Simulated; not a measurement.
# Re4Au: from a guess to a relaxed structure, part 3 of 4

Where does this trial cell of Re4Au go when cell and atoms are let free?

DFT PBE, scalar-relativistic, plane waves, PAW.

**5. Final relaxation**

The end of the coarse run is made exact in the group found at a tolerance of 0.06 Å and reduced to its primitive cell.

input.yaml reads:

```yaml
crystal:
  lattice:
    - [4.5291245286, 0.0, 0.0]
    - [-2.2645622643, 3.9223368987, 0.0]
    - [0.0, 0.0, 5.0611518527]
  atoms:
    - { symbol: Re, position: [0.3333333333, 0.6666666667, 0.2748916754] }
    - { symbol: Re, position: [0.3333333333, 0.6666666667, 0.7251083246] }
    - { symbol: Re, position: [0.6666666667, 0.3333333333, 0.7251083246] }
    - { symbol: Re, position: [0.6666666667, 0.3333333333, 0.2748916754] }
    - { symbol: Au, position: [0.0, 0.0, 0.0] }
basis:
  ecutwfc: 420
kpoints:
  mp_grid: { grid: [12, 12, 8] }
hamiltonian:
  xc: pbe
scf:
  occupations: { method: gaussian, width: 0.1 }
output:
  forces: true
  stress: true
  eigenvalues: true
  write_density: true
  write_potential: true
  elf: true
  volumetric_format: npy
relax:
  adjacent_minimum: "off"
  f_tol: 0.01
  max_steps: 80
  cell: { stress_tol: 0.05 }
```

Run with:

```bash
$ dft run input.yaml --threads 1 --pin off --max-ram 2560MiB --backend cpu --events-out ev --progress --plain --runs-dir out
```

The log of the run:

```text
Warning: RAYON_NUM_THREADS=1 ignored (pool sized by the plan → 1); use --threads N
Engine: dft, x86_64-unknown-linux-gnu
Pseudopotentials: kind: paw
Pseudopotential: Re, paw, valence charge 15, recommended cutoff 420 eV (normal), Re.paw
Pseudopotential: Au, paw, valence charge 19, recommended cutoff 420 eV (normal), Au.paw
Functional definition: PBE
  parameter kappa = 0.804
  parameter beta = 0.06672455060314922
  exchange = pbe_x(kappa = kappa, mu = beta*pi^2/3)
  correlation = pbe_c(beta = beta)
Crystal: 5 atoms, lattice volume = 89.910 Å³
Basis set: ecut = 420 eV, 1787 PW (Γ), exchange–correlation on 64×64×72 points (8 copies of the dense FFT grid, shifted against one another)
Bands: 48, of which v1, the nominal top of the filled ones, is band 40 counted from 1 (39 counted from 0)
Symmetry: 24 space group operations
Space group: P6/mmm (ITA 191), of the structure as read, at distance tolerance 4.5e-5 Å
k-points: 95 of 1152
Non-local potential: Re, projectors of the file, l = 0: 3, l = 1: 2, l = 2: 2, l = 3: 1
Non-local potential: Au, projectors of the file, l = 0: 3, l = 1: 2, l = 2: 2, l = 3: 1
PAW form: soft (Blöchl's): semilocal exchange-correlation on the pseudo side does not see the compensation charge
PAW one-centre angular grid: Re, 590 points (default); XC on 64 Gauss nodes
PAW one-centre angular grid: Au, 590 points (default); XC on 64 Gauss nodes
Initial density: superposition of atomic densities (neutral atoms: chi_scale 0, normalization atom), corrected by the library's trained network
Initial wavefunctions: pseudopotential atomic-orbital guess
Functional: x = pbe(κ = 0.804, μ = 0.2195149727645171), c = pbe(β = 0.06672455060314922)
SCF iter   1: F=—  HF=-56617.866470 eV  |F-HF|=—  |Δ(HF+E_count)|=         —  Δρ=1.82e-2  dr2=5.55e-1  ethr=1.77e-3  ⟨swp⟩=5.9  Hψ=15470  notcnv=0
preconditioner: auto → LDOS  [metal: Δε(μ)=0.019 eV  Ē_g=5.686 eV  σ=0.100 eV  W_gap=0.10  n_scr=22 (ndim 8)  ℏωp=24.5 eV  f_vac=0.019  D(μ)=3.22/eV (n_scr^D=22)  β→1.0]
SCF iter   2: F=—  HF=-56617.851355 eV  |F-HF|=—  |Δ(HF+E_count)|=   1.51e-2  Δρ=1.59e-2  dr2=4.30e-1  ethr=7.02e-4  ⟨swp⟩=2.7  Hψ=7833  notcnv=0  defer=235
SCF iter   3: F=—  HF=-56617.770221 eV  |F-HF|=—  |Δ(HF+E_count)|=   8.11e-2  Δρ=3.03e-3  dr2=1.21e-2  ethr=5.44e-4  ⟨swp⟩=2.0  Hψ=6869  notcnv=0  defer=235
SCF iter   4: F=—  HF=-56617.768627 eV  |F-HF|=—  |Δ(HF+E_count)|=   1.59e-3  Δρ=6.68e-4  dr2=5.23e-4  ethr=1.53e-5  ⟨swp⟩=2.0  Hψ=6662  notcnv=0  defer=228
SCF iter   5: F=—  HF=-56617.768659 eV  |F-HF|=—  |Δ(HF+E_count)|=   3.23e-5  Δρ=2.91e-4  dr2=7.43e-5  ethr=6.62e-7  ⟨swp⟩=2.0  Hψ=6410  notcnv=0  defer=228
SCF iter   6: F=—  HF=-56617.768701 eV  |F-HF|=—  |Δ(HF+E_count)|=   4.15e-5  Δρ=7.75e-5  dr2=2.94e-6  ethr=9.40e-8  ⟨swp⟩=2.0  Hψ=6222  notcnv=0  defer=228
SCF iter   7: F=—  HF=-56617.768705 eV  |F-HF|=—  |Δ(HF+E_count)|=   4.08e-6  Δρ=1.31e-5  dr2=1.23e-7  ethr=3.72e-9  ⟨swp⟩=2.0  Hψ=6172  notcnv=0  defer=228
SCF iter   8: F=-56617.768705 eV  HF=-56617.768705 eV  |F-HF|=5.31e-10  |Δ(HF+E_count)|=   1.48e-7  Δρ=2.27e-6  dr2=5.77e-9  ethr=1.27e-10  ⟨swp⟩=13.6  Hψ=29354  notcnv=0
SCF 1 converged in 8 iterations: F = -56617.768705 eV  dr2 = 5.77e-9
relax step   1: F+E_penalty+E_count = -56617.76870506 eV  Δ(F+E_penalty+E_count) = +0.000e0 eV  max|allowed force component| = 3.026e-1 eV/Å  Δτ_max = 0.0000 Å  P = -0.070 GPa  Ω = 89.910 Å³  (8 SCF iters, dr2 threshold 1.00e-7 eV, accepted)
Crystal: 5 atoms, lattice volume = 89.052 Å³
Basis set: ecut = 420 eV, 1751 PW (Γ), exchange–correlation on 64×64×72 points (8 copies of the dense FFT grid, shifted against one another)
Initial density: handed on by an earlier stage of this run
Initial wavefunctions: those handed on with the density
iter 1 solved again at ethr=2.27e-5 eV; its pass at ethr=3.10e-3 eV (dr2=1.80e-2 eV) is discarded
SCF iter   1: F=—  HF=-56617.775369 eV  |F-HF|=—  |Δ(HF+E_count)|=         —  Δρ=3.87e-3  dr2=1.81e-2  ethr=2.27e-5  ⟨swp⟩=1.1  Hψ=17997  notcnv=0
preconditioner: auto → LDOS  [metal: Δε(μ)=0.005 eV  Ē_g=5.797 eV  σ=0.100 eV  W_gap=0.03  n_scr=22 (ndim 8)  ℏωp=24.6 eV  f_vac=0.015  D(μ)=3.69/eV (n_scr^D=22)  β→1.0]
SCF iter   2: F=—  HF=-56617.773934 eV  |F-HF|=—  |Δ(HF+E_count)|=   1.43e-3  Δρ=2.84e-3  dr2=1.37e-2  ethr=2.27e-5  ⟨swp⟩=2.0  Hψ=6729  notcnv=0
SCF iter   3: F=—  HF=-56617.770914 eV  |F-HF|=—  |Δ(HF+E_count)|=   3.02e-3  Δρ=5.57e-4  dr2=3.08e-4  ethr=1.73e-5  ⟨swp⟩=2.0  Hψ=6530  notcnv=0
SCF iter   4: F=—  HF=-56617.770891 eV  |F-HF|=—  |Δ(HF+E_count)|=   2.36e-5  Δρ=1.40e-4  dr2=1.22e-5  ethr=3.90e-7  ⟨swp⟩=2.0  Hψ=6437  notcnv=0
SCF iter   5: F=—  HF=-56617.770893 eV  |F-HF|=—  |Δ(HF+E_count)|=   1.98e-6  Δρ=5.54e-5  dr2=2.47e-6  ethr=1.54e-8  ⟨swp⟩=2.0  Hψ=7668  notcnv=0
SCF iter   6: F=-56617.770893 eV  HF=-56617.770893 eV  |F-HF|=9.39e-9  |Δ(HF+E_count)|=   4.51e-8  Δρ=1.12e-5  dr2=4.67e-8  ethr=6.33e-10  ⟨swp⟩=7.7  Hψ=32110  notcnv=0
SCF 2 converged in 6 iterations: F = -56617.770893 eV  dr2 = 4.67e-8
relax step   2: F+E_penalty+E_count = -56617.77089284 eV  Δ(F+E_penalty+E_count) = -2.188e-3 eV  max|allowed force component| = 7.269e-2 eV/Å  Δτ_max = 0.0152 Å  P = +1.224 GPa  Ω = 89.052 Å³  energy of the carried Pulay correction = +6.151e-4 eV  (6 SCF iters, dr2 threshold 5.00e-7 eV, accepted)
Crystal: 5 atoms, lattice volume = 89.695 Å³
iter 1 solved again at ethr=5.47e-6 eV; its pass at ethr=3.10e-3 eV (dr2=4.32e-3 eV) is discarded
SCF iter   1: F=—  HF=-56617.774707 eV  |F-HF|=—  |Δ(HF+E_count)|=         —  Δρ=1.71e-3  dr2=4.58e-3  ethr=5.47e-6  ⟨swp⟩=2.1  Hψ=16982  notcnv=0
preconditioner: auto → LDOS  [metal: Δε(μ)=0.014 eV  Ē_g=5.780 eV  σ=0.100 eV  W_gap=0.08  n_scr=22 (ndim 8)  ℏωp=24.5 eV  f_vac=0.016  D(μ)=3.54/eV (n_scr^D=22)  β→1.0]
SCF iter   2: F=—  HF=-56617.774466 eV  |F-HF|=—  |Δ(HF+E_count)|=   2.41e-4  Δρ=1.72e-3  dr2=3.59e-3  ethr=5.47e-6  ⟨swp⟩=2.0  Hψ=7859  notcnv=0
SCF iter   3: F=—  HF=-56617.773624 eV  |F-HF|=—  |Δ(HF+E_count)|=   8.42e-4  Δρ=1.96e-4  dr2=3.95e-5  ethr=4.55e-6  ⟨swp⟩=2.0  Hψ=7762  notcnv=0
SCF iter   4: F=—  HF=-56617.773652 eV  |F-HF|=—  |Δ(HF+E_count)|=   2.79e-5  Δρ=5.27e-5  dr2=2.45e-6  ethr=5.00e-8  ⟨swp⟩=2.0  Hψ=6357  notcnv=0
SCF iter   5: F=-56617.773651 eV  HF=-56617.773652 eV  |F-HF|=2.34e-7  |Δ(HF+E_count)|=   1.75e-8  Δρ=2.04e-5  dr2=4.37e-7  ethr=6.33e-10  ⟨swp⟩=10.9  Hψ=33375  notcnv=0
SCF 3 converged in 5 iterations: F = -56617.773651 eV  dr2 = 4.37e-7
relax step   3: F+E_penalty+E_count = -56617.77365144 eV  Δ(F+E_penalty+E_count) = -2.759e-3 eV  max|allowed force component| = 3.026e-2 eV/Å  Δτ_max = 0.0048 Å  P = -0.235 GPa  Ω = 89.695 Å³  energy of the carried Pulay correction = +1.535e-4 eV  (5 SCF iters, dr2 threshold 5.00e-7 eV, accepted)
Crystal: 5 atoms, lattice volume = 89.635 Å³
iter 1 solved again at ethr=4.41e-7 eV; its pass at ethr=3.10e-3 eV (dr2=3.48e-4 eV) is discarded
SCF iter   1: F=—  HF=-56617.773965 eV  |F-HF|=—  |Δ(HF+E_count)|=         —  Δρ=4.81e-4  dr2=3.59e-4  ethr=4.41e-7  ⟨swp⟩=3.0  Hψ=17817  notcnv=0
preconditioner: auto → LDOS  [metal: Δε(μ)=0.012 eV  Ē_g=5.772 eV  σ=0.100 eV  W_gap=0.07  n_scr=22 (ndim 8)  ℏωp=24.5 eV  f_vac=0.016  D(μ)=3.51/eV (n_scr^D=22)  β→1.0]
SCF iter   2: F=—  HF=-56617.773959 eV  |F-HF|=—  |Δ(HF+E_count)|=   5.29e-6  Δρ=3.80e-4  dr2=3.22e-4  ethr=4.41e-7  ⟨swp⟩=2.0  Hψ=6899  notcnv=0
SCF iter   3: F=—  HF=-56617.773891 eV  |F-HF|=—  |Δ(HF+E_count)|=   6.82e-5  Δρ=6.47e-5  dr2=4.44e-6  ethr=4.07e-7  ⟨swp⟩=2.0  Hψ=6491  notcnv=0
SCF iter   4: F=—  HF=-56617.773911 eV  |F-HF|=—  |Δ(HF+E_count)|=   2.02e-5  Δρ=1.73e-5  dr2=1.64e-7  ethr=3.11e-10  ⟨swp⟩=7.9  Hψ=31663  notcnv=0
SCF iter   5: F=-56617.773911 eV  HF=-56617.773911 eV  |F-HF|=2.16e-8  |Δ(HF+E_count)|=   1.66e-8  Δρ=6.70e-6  dr2=3.26e-8  ethr=2.07e-10  ⟨swp⟩=6.7  Hψ=28244  notcnv=0
SCF 4 converged in 5 iterations: F = -56617.773911 eV  dr2 = 3.26e-8
relax step   4: F+E_penalty+E_count = -56617.77391130 eV  Δ(F+E_penalty+E_count) = -2.599e-4 eV  max|allowed force component| = 6.691e-3 eV/Å  Δτ_max = 0.0016 Å  P = +0.002 GPa  Ω = 89.635 Å³  energy of the carried Pulay correction = +1.963e-4 eV  (5 SCF iters, dr2 threshold 2.46e-7 eV, accepted)
Crystal: 5 atoms, lattice volume = 89.630 Å³
iter 1 solved again at ethr=2.43e-9 eV; its pass at ethr=3.10e-3 eV (dr2=1.92e-6 eV) is discarded
SCF iter   1: F=—  HF=-56617.773898 eV  |F-HF|=—  |Δ(HF+E_count)|=         —  Δρ=4.54e-5  dr2=2.41e-6  ethr=2.43e-9  ⟨swp⟩=2.8  Hψ=18237  notcnv=0
preconditioner: auto → LDOS  [metal: Δε(μ)=0.010 eV  Ē_g=5.774 eV  σ=0.100 eV  W_gap=0.06  n_scr=22 (ndim 8)  ℏωp=24.5 eV  f_vac=0.016  D(μ)=3.53/eV (n_scr^D=22)  β→1.0]
SCF iter   2: F=—  HF=-56617.773919 eV  |F-HF|=—  |Δ(HF+E_count)|=   2.16e-5  Δρ=3.57e-5  dr2=1.84e-6  ethr=2.43e-9  ⟨swp⟩=2.0  Hψ=7876  notcnv=0
SCF iter   3: F=—  HF=-56617.773919 eV  |F-HF|=—  |Δ(HF+E_count)|=   4.28e-7  Δρ=7.45e-6  dr2=5.53e-8  ethr=2.32e-9  ⟨swp⟩=2.0  Hψ=6516  notcnv=0
SCF iter   4: F=-56617.773919 eV  HF=-56617.773919 eV  |F-HF|=1.28e-9  |Δ(HF+E_count)|=   1.10e-8  Δρ=2.05e-6  dr2=2.91e-9  ethr=8.65e-12  ⟨swp⟩=6.0  Hψ=26925  notcnv=0
SCF 5 converged in 4 iterations: F = -56617.773919 eV  dr2 = 2.91e-9
relax step   5: F+E_penalty+E_count = -56617.77391894 eV  Δ(F+E_penalty+E_count) = -7.634e-6 eV  max|allowed force component| = 1.599e-3 eV/Å  Δτ_max = 0.0001 Å  P = +0.005 GPa  Ω = 89.630 Å³  energy of the carried Pulay correction = +2.000e-4 eV  (4 SCF iters, dr2 threshold 6.83e-9 eV, accepted)
Initial wavefunctions: pseudopotential atomic-orbital guess (no wavefunctions were taken with the density)
iter 1 solved again at ethr=1.39e-7 eV; its pass at ethr=3.10e-3 eV (dr2=1.10e-4 eV) is discarded
SCF iter   1: F=—  HF=-56617.773689 eV  |F-HF|=—  |Δ(HF+E_count)|=         —  Δρ=1.20e-5  dr2=2.07e-8  ethr=1.39e-7  ⟨swp⟩=4.0  Hψ=27894  notcnv=0
eigensolver tolerance schedule: the retry pair's looser diagonalisation over-reported the residual by 5306.60 of it (diagonalisation noise at 0.31 of the residual, at the tolerance the schedule requests for it); recorded, not acted on — ethr = c·dr2/N_el stays at c = 1.0e-1
preconditioner: auto → LDOS  [metal: Δε(μ)=0.011 eV  Ē_g=5.774 eV  σ=0.100 eV  W_gap=0.06  n_scr=22 (ndim 8)  ℏωp=24.5 eV  f_vac=0.016  D(μ)=3.53/eV (n_scr^D=22)  β→1.0]
SCF iter   2: F=—  HF=-56617.773710 eV  |F-HF|=—  |Δ(HF+E_count)|=   2.18e-5  Δρ=2.15e-6  dr2=2.22e-9  ethr=2.62e-11  ⟨swp⟩=3.1  Hψ=9849  notcnv=0
SCF iter   3: F=—  HF=-56617.773710 eV  |F-HF|=—  |Δ(HF+E_count)|=  4.66e-10  Δρ=5.43e-7  dr2=5.42e-10  ethr=2.81e-12  ⟨swp⟩=2.0  Hψ=7528  notcnv=0
SCF iter   4: F=-56617.773710 eV  HF=-56617.773710 eV  |F-HF|=2.18e-11  |Δ(HF+E_count)|=  1.38e-10  Δρ=1.97e-7  dr2=4.17e-11  ethr=1.00e-12  ⟨swp⟩=5.4  Hψ=23583  notcnv=0
SCF 6 converged in 4 iterations: F = -56617.773710 eV  dr2 = 4.17e-11
relax step   6: F+E_penalty+E_count = -56617.77371041 eV  Δ(F+E_penalty+E_count) = +2.085e-4 eV  max|allowed force component| = 1.538e-3 eV/Å  Δτ_max = 0.0000 Å  P = +0.006 GPa  Ω = 89.630 Å³  stress off target by 1.89e-2 GPa  SCF on the basis re-selected at this cell (its energy is not comparable with the rows above)  (4 SCF iters)
basis re-selected at this cell: Δ(F+E_penalty+E_count) = +2.085e-4 eV, ΔP = +0.000 GPa vs the last step (what re-selecting the basis moved, of the pressure what is left beyond the Pulay correction that the steps carried, after the strain that the cell walked since its last selection, with what the two solves' SCF thresholds leave and, on support functions, any second-order correction that the steps lacked; it is no measure of the basis error at this ecutwfc). This SCF's stress stands 1.89e-2 GPa from its target on what of the cell is left free (relax.cell.stress_tol is 5.00e-2 GPa) and its largest allowed force component is 1.54e-3 eV/Å (relax.f_tol is 1.00e-2 eV/Å): within both
SCF converged after 4 iterations
Free energy (F): -56617.773710 eV
Harris-Foulkes:  -56617.773710 eV  (|F-HF|=2.18e-11)
Internal energy: -56617.756082 eV  (E = F + TS)
E sigma→0 (E₀):  -56617.764896 eV
Entropy (-TS):   -0.017628 eV (-3.526 meV/atom)
Fermi energy:    19.305803 eV
--- Per-component energies (eV) ---
  E_band       = -818.783710
  E_kinetic    = 2760.370794
  E_local      = -6154.767719  (includes V_loc(G=0)·N_el)
  E_nonlocal   = 276.130679
  E_hartree    = 2360.129257
  E_xc         = -1838.403088
  E_vxc        = -1484.515410  (∫ρ·V_xc dr)
  E_paw        = -44343.789518  (= ΣΔE_a)
  E_vpaw       = -936.261316  (= ΣTr[D̂ρ^β])
  E_aug_tail   = 0.001012  (compensation charges beyond the density's cutoff)
  E_ewald      = -9677.427499
  E_smearing   = -0.017628  (= −TS)
  E_closure    = 0.000000  (closes the sum)
  Σ components = -56617.773710   (vs F -56617.773710, Δ=0.00e0)
--- Forces (eV/Å), atoms counted from 1 ---
  atom   1  Re    -0.00000000    -0.00000000    -0.00153752
  atom   2  Re    -0.00000000    -0.00000000     0.00153752
  atom   3  Re    -0.00000000     0.00000000     0.00153752
  atom   4  Re     0.00000000     0.00000000    -0.00153752
  atom   5  Au    -0.00000000    -0.00000000     0.00000000
  max |Σ_I F_I| component: 5.55e-17 eV/Å
--- Stress (GPa, compression-positive) ---
       -0.001192       0.000000       0.000000
       -0.000000      -0.001192       0.000000
        0.000000       0.000000       0.018885
  P = ⅓ Tr σ = 0.0055 GPa (0.055 kbar)
--- Band table (eV; the first three rows and the last of 95) ---
  k-point 0: bands = ["-86.9086", "-60.7369", "-60.6245", "-60.5476", "-60.4387", "-38.3465", "-38.3465", "-38.2393", "-23.6508", "-23.4496", "-22.9363", "-22.9363", "-22.6919", "-22.6919", "-22.2377", "-22.2377", "-22.0318", "-22.0318", "-21.7781", "-21.6464", "10.1645", "13.0103", "13.0103", "13.5850", "14.0593", "14.0593", "14.9133", "14.9535", "15.3660", "15.9134", "15.9134", "16.4759", "16.4759", "17.3609", "17.3609", "17.4678", "17.4678", "18.6600", "18.6600", "18.7825", "20.1107", "20.1107", "20.7621", "20.7621", "22.9132", "22.9132", "24.8150", "25.5326"]
  k-point 1: bands = ["-86.9086", "-60.7344", "-60.6221", "-60.5502", "-60.4412", "-38.3465", "-38.3465", "-38.2393", "-23.6147", "-23.4158", "-22.9316", "-22.9316", "-22.6968", "-22.6968", "-22.2342", "-22.2342", "-22.0354", "-22.0354", "-21.8220", "-21.6871", "10.2941", "13.0760", "13.0760", "13.6572", "14.0352", "14.0352", "14.7168", "15.1716", "15.4440", "15.8803", "15.8803", "16.5522", "16.5522", "17.4268", "17.4268", "17.5008", "17.5008", "18.6196", "18.6196", "18.8774", "20.0650", "20.0650", "20.5439", "20.5439", "22.6465", "22.6465", "24.6077", "24.7259"]
  k-point 2: bands = ["-86.9086", "-60.7280", "-60.6159", "-60.5568", "-60.4475", "-38.3465", "-38.3465", "-38.2393", "-23.5195", "-23.3270", "-22.9196", "-22.9196", "-22.7094", "-22.7094", "-22.2251", "-22.2251", "-22.0447", "-22.0447", "-21.9362", "-21.7927", "10.6500", "13.2489", "13.2489", "13.6354", "13.9804", "13.9804", "14.3994", "15.6796", "15.7863", "15.7863", "15.9259", "16.7479", "16.7479", "17.5886", "17.5886", "17.6001", "17.6001", "18.4936", "18.4936", "18.8691", "19.9770", "19.9770", "20.0874", "20.0874", "22.0150", "22.0150", "22.9723", "24.2823"]
  k-point 94: bands = ["-86.9086", "-60.6624", "-60.6624", "-60.5123", "-60.5123", "-38.3467", "-38.3467", "-38.2395", "-23.2669", "-23.2669", "-22.9806", "-22.8092", "-22.5590", "-22.5590", "-22.3994", "-22.3994", "-22.1219", "-22.0459", "-22.0459", "-21.9760", "13.2381", "13.5915", "13.5915", "13.9496", "13.9496", "14.7219", "14.8496", "15.0732", "15.4807", "15.4807", "15.7069", "15.7069", "16.5022", "16.8709", "16.8709", "17.8437", "17.8437", "18.1130", "18.1130", "19.6214", "20.1243", "20.1243", "20.5383", "21.3370", "21.3940", "21.5984", "21.5984", "21.6188"]
--- Relaxed structure (5 steps of the walk, 5 accepted, 1 SCFs on fresh bases) ---
  F+E_penalty+E_count = -56617.77371041 eV   max|allowed force component| = 1.538e-3 eV/Å   (the final SCF, on the basis selected at the relaxed cell)
  cell:  # Å, volume = 89.6301 Å³
    - [4.526117930961441, 0.0, 0.0]
    - [-2.2630589654807207, 3.91973310873687, 0.0]
    - [0.0, 0.0, 5.052096203938119]
  atoms:
    - { symbol: Re, position: [0.3333333333333333, 0.6666666666666666, 0.2731386043828256] }
    - { symbol: Re, position: [0.3333333333333333, 0.6666666666666666, 0.7268613956171746] }
    - { symbol: Re, position: [0.6666666666666666, 0.3333333333333333, 0.7268613956171746] }
    - { symbol: Re, position: [0.6666666666666666, 0.3333333333333333, 0.2731386043828256] }
    - { symbol: Au, position: [2.5693871960799477e-34, 7.447075109652851e-35, -1.7137635131925305e-20] }
```

It took 2 min on 1 thread of Intel Xeon Platinum 8259CL at 2.50GHz (Skylake/Cascade Lake), shared host; peak memory 0.61 GiB.

Relaxation path:

| step | E - E(step 1) (eV/cell) | largest force component (eV/Å) | pressure (GPa) | volume (Å³) |
| --- | --- | --- | --- | --- |
| 1 | 0.0000 | 0.3026 | -0.07 | 89.91 |
| 2 | -0.0022 | 0.0727 | 1.22 | 89.05 |
| 3 | -0.0049 | 0.0303 | -0.24 | 89.70 |
| 4 | -0.0052 | 0.0067 | 0.00 | 89.64 |
| 5 | -0.0052 | 0.0016 | 0.01 | 89.63 |
| 6 | -0.0050 | 0.0015 | 0.01 | 89.63 |

Step 1 is the start. Step 6 repeats the geometry before it on a plane-wave basis chosen anew for that cell, so its energy need not be comparable with the rows above.

|  | before | after | change |
| --- | --- | --- | --- |
| a (Å) | 4.529 | 4.526 | -0.1 % |
| b (Å) | 4.529 | 4.526 | -0.1 % |
| c (Å) | 5.061 | 5.052 | -0.2 % |
| volume (Å³/atom) | 17.98 | 17.93 | -0.3 % |
| shortest distance (Å) | 2.279 | 2.292 | +0.6 % |
| space group (0.01 Å) | P6/mmm | P6/mmm | same |

The run keeps the 24 symmetry operations of the start, so it could not have lowered the symmetry.

Density in a lattice plane of the grid's cell (edges 4.53 and 5.05 Å, at 0.333 of the third edge), which holds Re.

Ten even steps from ' ' (0.14 e/Å³) to '@' (6.87 e/Å³):
```
                                            
                          ........          
                        ::--++++==::..      
                      ::==##%%@@##++::..    
                    ..--**@@@@@@@@##--..    
                    ..--**@@@@@@@@##--..    
                      ..==**%%%%##++::..    
                      ..::--======::..      
                          ....::....        
                            ......          
                          ....::....        
                      ..::--======::..      
                      ..==**%%%%##++::..    
                    ..--**@@@@@@@@##--..    
                    ..--**@@@@@@@@##--..    
                      ::==##%%@@##++::..    
                        ::--++++==::..      
                          ........          
                                            
                                            
```
Columns run along the first of these edges and rows up along the second, over one cell in 22 and 20 even steps from the bottom left corner. Atoms in the plane (fractional): Re at (0.67, 0.73), Re at (0.67, 0.27).

ELF in the same plane.

Values, 12 rows by 10 columns:
```
0.29 0.29 0.29 0.29 0.28 0.21 0.33 0.38 0.23 0.26
0.36 0.27 0.26 0.33 0.31 0.33 0.69 0.73 0.46 0.26
0.40 0.24 0.21 0.34 0.34 0.54 0.63 0.48 0.67 0.31
0.35 0.21 0.19 0.30 0.30 0.46 0.69 0.64 0.60 0.27
0.30 0.24 0.23 0.28 0.30 0.28 0.49 0.55 0.33 0.27
0.32 0.31 0.33 0.31 0.38 0.45 0.41 0.39 0.45 0.41
0.30 0.24 0.23 0.28 0.30 0.28 0.49 0.55 0.33 0.27
0.35 0.21 0.19 0.30 0.30 0.46 0.69 0.64 0.60 0.27
0.40 0.24 0.21 0.34 0.34 0.54 0.63 0.48 0.67 0.31
0.36 0.27 0.26 0.33 0.31 0.33 0.69 0.73 0.46 0.26
0.29 0.29 0.29 0.29 0.28 0.21 0.33 0.38 0.23 0.26
0.26 0.27 0.28 0.26 0.28 0.27 0.29 0.30 0.28 0.28
```
Columns run along the first of these edges and rows up along the second, over one cell in 10 and 12 even steps from the bottom left corner. Atoms in the plane (fractional): Re at (0.67, 0.73), Re at (0.67, 0.27).

Both are smooth fields of the valence electrons: close to the nuclei they are not physical.

Maxima of ELF outside the ion cores: 0.56 on the Re–Re line, 1.3 Å from Re; 0.49 between the atoms, 1.4 Å from Re.

(Continued in part 4 of 4.)
